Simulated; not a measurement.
# CeNi3: the cost of one run

Method: reference: DFT r2SCAN, plane waves, PAW, scalar-relativistic, no spin polarisation.

**1. The structure to begin with**

Symmetry: Pmmn, No. 59, orthorhombic system. Conventional cell: a = 4.675 Å, b = 5.621 Å, c = 4.994 Å, α = 90.00°, β = 90.00°, γ = 90.00°. Ce (site symmetry mm2) is surrounded by 12 Ni at 2.81 to 2.87 Å. Ni (site symmetry mm2) has 4 Ce at 2.81 to 2.87 Å and 8 Ni at 2.85 to 2.87 Å as nearest neighbours. Ni (site symmetry m) has 8 Ni at 2.81 to 2.87 Å and 4 Ce at 2.85 to 2.87 Å as nearest neighbours.

As a file:

```
Ce Ni
1.0
     5.62134    0.00000    0.00000
     0.00000    4.67528    0.00000
     0.00000    0.00000    4.99430
Ce Ni
2 6
Direct
  0.00000 0.00000 0.66700
  0.50000 0.50000 0.33300
  0.00000 0.50000 0.33300
  0.50000 0.00000 0.66700
  0.25000 0.00000 0.16700
  0.75000 0.00000 0.16700
  0.75000 0.50000 0.83300
  0.25000 0.50000 0.83300
```

**2. The reference run**

Input file input.yaml:

```yaml
crystal:
  lattice:
    - [5.621341, 0.0, 0.0]
    - [0.0, 4.675284, 0.0]
    - [0.0, 0.0, 4.994303]
  atoms:
    - { symbol: Ce, position: [0.0, 0.0, 0.667] }
    - { symbol: Ce, position: [0.5, 0.5, 0.333] }
    - { symbol: Ni, position: [0.0, 0.5, 0.333] }
    - { symbol: Ni, position: [0.5, 0.0, 0.667] }
    - { symbol: Ni, position: [0.25, 0.0, 0.167] }
    - { symbol: Ni, position: [0.75, 0.0, 0.167] }
    - { symbol: Ni, position: [0.75, 0.5, 0.833] }
    - { symbol: Ni, position: [0.25, 0.5, 0.833] }
  symmetry: { tolerance: 0.0003 }
kpoints:
  mp_grid: { grid: [3, 4, 4], shift: [0, 0, 0] }
magnetization:
  spin_polarized: false
scf:
  occupations: { method: fermi_dirac }
hamiltonian:
  pseudopotentials: { kind: paw }
  xc: r2scan
basis:
  ecutwfc: 500
output:
  forces: true
  stress: true
  eigenvalues: true
```

Command:

```
> dft run input.yaml --threads 1 --pin off --max-ram 2560MiB --backend cpu --events-out ev --progress --plain --runs-dir out
```

**Question.** How long does this run take on 1 thread of an x86-64 CPU, shared host, and how much memory does it need?

About 55 s, with a peak of 0.76 GiB.
